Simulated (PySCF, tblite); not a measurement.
# C7H9Cl, a complex of two parts: infrared bands, NMR shifts, interaction energy, core binding energies and electronic excitations, part 4 of 4

tblite 0.8.0 and PySCF 2.14.0. Atoms count from 0, parts from 1.

## (11) Shielding tensors: minimum 2 of the search, PBE0/pcSseg-1

What the job is given:

```
{"job": {"kind": "nmr", "xc": "PBE0", "basis": "pcSseg-1", "pop": false}, "charge": 0, "multiplicity": 1, "parts": [{"atoms": "0-11", "charge": 0, "multiplicity": 1}, {"atoms": "12-16", "charge": 0, "multiplicity": 1}]}
C     -2.776175    -0.009698    -0.410154
C     -1.342021    -0.028204    -0.268293
C     -0.139163    -0.059639    -0.175856
C      1.226567    -0.065412    -0.014629
C      2.435690    -0.462738    -0.318840
C      2.353125     0.512989     0.809731
H     -3.231824    -0.596097     0.388260
H     -3.066202    -0.435866    -1.370817
H     -3.144639     1.014795    -0.348913
H      3.095776    -1.040836    -0.915959
H      2.492283     0.172051     1.831125
H      2.647162     1.546196     0.655030
C      0.286164    -3.419897     1.343238
Cl    -1.339715    -2.937403     1.856951
H      0.648171    -2.679249     0.635966
H      0.923299    -3.455863     2.221875
H      0.219009    -4.398805     0.878171
```

Method: GIAO PBE0/pcSseg-1 NMR shielding, non-relativistic, gas phase.

The program printed:

```text
coarse grid: 14808 points
cycle   1  E = -731.5743074832  dE =  1.024e+00  |g| = 3.736e-01  |ddm| = 3.991e+00
cycle   2  E = -731.5872146886  dE = -1.291e-02  |g| = 3.167e-01  |ddm| = 8.915e-01
cycle   3  E = -731.6125955731  dE = -2.538e-02  |g| = 7.701e-02  |ddm| = 4.330e-01
cycle   4  E = -731.6134212419  dE = -8.257e-04  |g| = 5.038e-02  |ddm| = 1.235e-01
cycle   5  E = -731.6139990634  dE = -5.778e-04  |g| = 1.101e-02  |ddm| = 5.482e-02
cycle   6  E = -731.6140231951  dE = -2.413e-05  |g| = 4.569e-03  |ddm| = 1.407e-02
cycle   7  E = -731.6140280018  dE = -4.807e-06  |g| = 1.649e-03  |ddm| = 6.108e-03
final grid: 138552 points
cycle   8  E = -731.6626693502  dE = -3.475e-05  |g| = 8.411e-03  |ddm| = 8.132e-02
cycle   9  E = -731.6626577278  dE =  1.162e-05  |g| = 1.053e-02  |ddm| = 1.834e-02
cycle  10  E = -731.6626844538  dE = -2.673e-05  |g| = 2.908e-03  |ddm| = 1.214e-02
cycle  11  E = -731.6626867316  dE = -2.278e-06  |g| = 5.331e-04  |ddm| = 3.468e-03
cycle  12  E = -731.6626867897  dE = -5.807e-08  |g| = 1.933e-04  |ddm| = 6.043e-04
cycle  13  E = -731.6626867980  dE = -8.285e-09  |g| = 7.474e-05  |ddm| = 2.898e-04
cycle  14  E = -731.6626867993  dE = -1.314e-09  |g| = 1.262e-05  |ddm| = 9.139e-05
cycle  15  E = -731.6626867993  dE = -3.911e-11  |g| = 2.377e-06  |ddm| = 1.616e-05
converged SCF energy = -731.6626867993

GIAO shielding tensors (ppm)
atom      isotropic    diamagn.    paramagn.     s11        s22        s33       span
  0 C      179.426     255.399     -75.973    171.013    173.941    193.324     22.311
  1 C       66.992     266.475    -199.483      4.841     14.700    181.435    176.594
  2 C      111.501     245.781    -134.280     24.762     27.229    282.513    257.751
  3 C       72.288     251.015    -178.727    -67.737     99.820    184.782    252.519
  4 C       71.118     258.855    -187.737    -66.192     97.623    181.923    248.115
  5 C      174.631     252.076     -77.444    134.220    152.490    237.184    102.964
  6 H       29.200      29.422      -0.223     23.754     29.158     34.687     10.933
  7 H       29.285      29.198       0.087     24.656     27.376     35.823     11.167
  8 H       29.405      29.481      -0.076     24.328     27.181     36.707     12.378
  9 H       24.838      33.561      -8.723     20.094     25.257     29.164      9.069
 10 H       30.396      30.956      -0.560     24.777     28.233     38.178     13.401
 11 H       30.370      30.829      -0.459     25.067     26.887     39.156     14.089
 12 C      155.558     248.312     -92.753    137.295    140.280    189.100     51.805
 13 Cl     941.780    1147.749    -205.969    852.027    881.699   1091.613    239.587
 14 H       28.353      31.434      -3.081     21.218     27.345     36.495     15.277
 15 H       28.881      28.585       0.296     24.297     26.277     36.071     11.774
 16 H       28.789      27.792       0.997     23.297     26.656     36.415     13.118

== part 1 alone, relaxed ==
coarse grid: 10240 points
cycle   1  E = -231.7113469850  dE =  1.012e+00  |g| = 3.386e-01  |ddm| = 3.489e+00
cycle   2  E = -231.7195243903  dE = -8.177e-03  |g| = 2.973e-01  |ddm| = 7.861e-01
cycle   3  E = -231.7414301820  dE = -2.191e-02  |g| = 9.283e-02  |ddm| = 3.768e-01
cycle   4  E = -231.7430816802  dE = -1.651e-03  |g| = 4.346e-02  |ddm| = 1.108e-01
cycle   5  E = -231.7435274616  dE = -4.458e-04  |g| = 8.415e-03  |ddm| = 4.103e-02
cycle   6  E = -231.7435418898  dE = -1.443e-05  |g| = 3.267e-03  |ddm| = 1.224e-02
cycle   7  E = -231.7435442533  dE = -2.364e-06  |g| = 1.160e-03  |ddm| = 4.665e-03
final grid: 99480 points
cycle   8  E = -231.7813606818  dE = -2.238e-05  |g| = 6.679e-03  |ddm| = 7.443e-02
cycle   9  E = -231.7813559877  dE =  4.694e-06  |g| = 7.960e-03  |ddm| = 1.559e-02
cycle  10  E = -231.7813713510  dE = -1.536e-05  |g| = 1.831e-03  |ddm| = 9.437e-03
cycle  11  E = -231.7813723147  dE = -9.637e-07  |g| = 2.609e-04  |ddm| = 2.487e-03
cycle  12  E = -231.7813723275  dE = -1.285e-08  |g| = 1.288e-04  |ddm| = 3.302e-04
cycle  13  E = -231.7813723308  dE = -3.253e-09  |g| = 6.181e-05  |ddm| = 1.575e-04
cycle  14  E = -231.7813723317  dE = -9.068e-10  |g| = 7.684e-06  |ddm| = 6.458e-05
converged SCF energy = -231.7813723317

GIAO shielding tensors (ppm)
atom      isotropic    diamagn.    paramagn.     s11        s22        s33       span
  0 C      180.023     254.327     -74.304    172.849    173.415    193.806     20.957
  1 C       71.767     265.589    -193.822     11.881     15.929    187.491    175.609
  2 C      110.902     244.022    -133.120     20.563     26.268    285.875    265.312
  3 C       74.387     250.790    -176.404    -65.595    105.176    183.579    249.174
  4 C       69.395     258.562    -189.167    -69.838     96.700    181.323    251.161
  5 C      174.412     251.724     -77.312    134.252    152.466    236.520    102.268
  6 H       29.319      28.843       0.476     24.509     27.490     35.958     11.449
  7 H       29.246      28.651       0.595     24.307     27.709     35.723     11.416
  8 H       29.362      28.981       0.381     24.417     27.532     36.137     11.720
  9 H       24.720      33.399      -8.679     20.315     25.045     28.801      8.486
 10 H       30.420      30.420      -0.000     25.326     27.220     38.713     13.387
 11 H       30.416      30.420      -0.003     25.328     27.215     38.706     13.378

== part 2 alone, relaxed ==
coarse grid: 4576 points
cycle   1  E = -499.8600371831  dE = -6.447e-03  |g| = 1.679e-01  |ddm| = 1.746e+00
cycle   2  E = -499.8641576558  dE = -4.120e-03  |g| = 1.386e-01  |ddm| = 3.945e-01
cycle   3  E = -499.8687204410  dE = -4.563e-03  |g| = 2.504e-02  |ddm| = 1.730e-01
cycle   4  E = -499.8688208203  dE = -1.004e-04  |g| = 1.105e-02  |ddm| = 2.162e-02
cycle   5  E = -499.8688505864  dE = -2.977e-05  |g| = 1.463e-03  |ddm| = 8.014e-03
cycle   6  E = -499.8688510828  dE = -4.964e-07  |g| = 3.425e-04  |ddm| = 1.357e-03
final grid: 39072 points
cycle   7  E = -499.8798630670  dE = -1.210e-05  |g| = 5.043e-03  |ddm| = 1.021e-02
cycle   8  E = -499.8798616386  dE =  1.428e-06  |g| = 5.237e-03  |ddm| = 6.618e-03
cycle   9  E = -499.8798682280  dE = -6.589e-06  |g| = 7.707e-04  |ddm| = 3.742e-03
cycle  10  E = -499.8798683514  dE = -1.234e-07  |g| = 7.807e-05  |ddm| = 7.532e-04
cycle  11  E = -499.8798683529  dE = -1.491e-09  |g| = 1.424e-05  |ddm| = 9.990e-05
cycle  12  E = -499.8798683529  dE = -4.570e-11  |g| = 2.482e-06  |ddm| = 1.252e-05
converged SCF energy = -499.8798683529

GIAO shielding tensors (ppm)
atom      isotropic    diamagn.    paramagn.     s11        s22        s33       span
  0 C      155.574     247.377     -91.803    138.419    138.422    189.883     51.464
  1 Cl     947.433    1145.955    -198.522    869.603    869.629   1103.067    233.464
  2 H       28.594      28.827      -0.233     23.255     26.459     36.068     12.813
  3 H       28.594      28.827      -0.232     23.256     26.459     36.068     12.812
  4 H       28.593      28.825      -0.232     23.255     26.457     36.067     12.813
```

Run time: 63 s. Hardware: 1 thread of Arm Neoverse N1, shared host; peak memory 0.96 GiB.

In short: δ C1 119.9, C4 115.8, C3 114.6, C2 75.4, H9 6.88, H14 3.36 ppm.

## (12) Side by side

Energies in kcal/mol, with wall time:

| run | counterpoise | BSSE | electrostatic | Pauli | orbital | dispersion | time |
| --- | --- | --- | --- | --- | --- | --- | --- |
| PBE0-D3(BJ)/def2-SVPD | -2.37 | 1.06 | -2.00 | 2.54 | -1.89 | -2.08 | 1.8 min |
| minimum 2 of the search, PBE0-D3(BJ)/def2-SVPD | -2.37 | 1.07 | -1.59 | 1.97 | -1.79 | -2.03 | 95 s |

## (13) Outcome

What follows sums up all 4 parts.

| quantity | value |
| --- | --- |
| binding energy (GFN2-xTB) | -2.28 kcal/mol |
| strongest single infrared mode (GFN2-xTB) | 3011 cm⁻¹ |
| 13C shifts against TMS (PBE0/pcSseg-1) | 123.0, 114.4, 110.9, 77.4, 31.4, 13.0, 6.8 ppm |
| 1H shifts against TMS (PBE0/pcSseg-1) | 7.27, 3.79, 2.96, 2.83, 2.51, 2.47, 2.31, 1.35, 1.32 ppm |
| 35Cl shifts against HCl (PBE0/pcSseg-1) | 4 ppm |
| largest proton shift on binding | H15, +0.67 ppm |
| interaction energy, counterpoise (PBE0-D3(BJ)/def2-SVPD) | -2.37 kcal/mol |
| superposition error | 1.06 kcal/mol |
| binding energy (with deformation) | -2.37 kcal/mol |
| ΔG of binding, 298 K, 1 atm (xTB thermal terms) | +7.5 kcal/mol |
| C1s binding energies, SCAN/pcX-2 (standing for 1 of 7 atoms) | C12 292.13 eV |
| lowest singlet (BP86/def2-SVP) | 4.43 eV (280 nm), f = 0.000 |
| range of the interaction energy over the runs of this table | -2.37 to -2.37 kcal/mol |
| runs | 10, of which 1 failed and 0 ended on unsound input |

**Reading.** In the structure that the search hands on, at its xTB geometry, the leading contact, judged by the atoms' radii, is C2···H15 (inside the van der Waals sum, 2.61 Å). At GFN2-xTB the lowest mode is imaginary (20i cm⁻¹), so the geometry is not a minimum there. On binding (GIAO PBE0/pcSseg-1 NMR shielding, non-relativistic, gas phase), H15 moves most among the protons, 0.67 ppm downfield. The attractive terms split as dispersion 35 %, electrostatic 34 %, orbital 32 %, against 2.54 kcal/mol of Pauli repulsion. The terms sum to the uncorrected energy, so the orbital term holds the superposition error. The superposition error is 45 % of the corrected value, so this basis is small for the task. With harmonic xTB thermal terms the free energy of binding in the gas phase is about +7.5 kcal/mol; soft modes make that rough, and the xTB geometry has an imaginary mode. The geometry is that of tight binding, not a minimum at this level, so the binding values are rough. A part with a negative deformation was relaxed at another level. The interaction energy runs from -2.37 (minimum 2 of the search, PBE0-D3(BJ)/def2-SVPD) to -2.37 kcal/mol (PBE0-D3(BJ)/def2-SVPD).
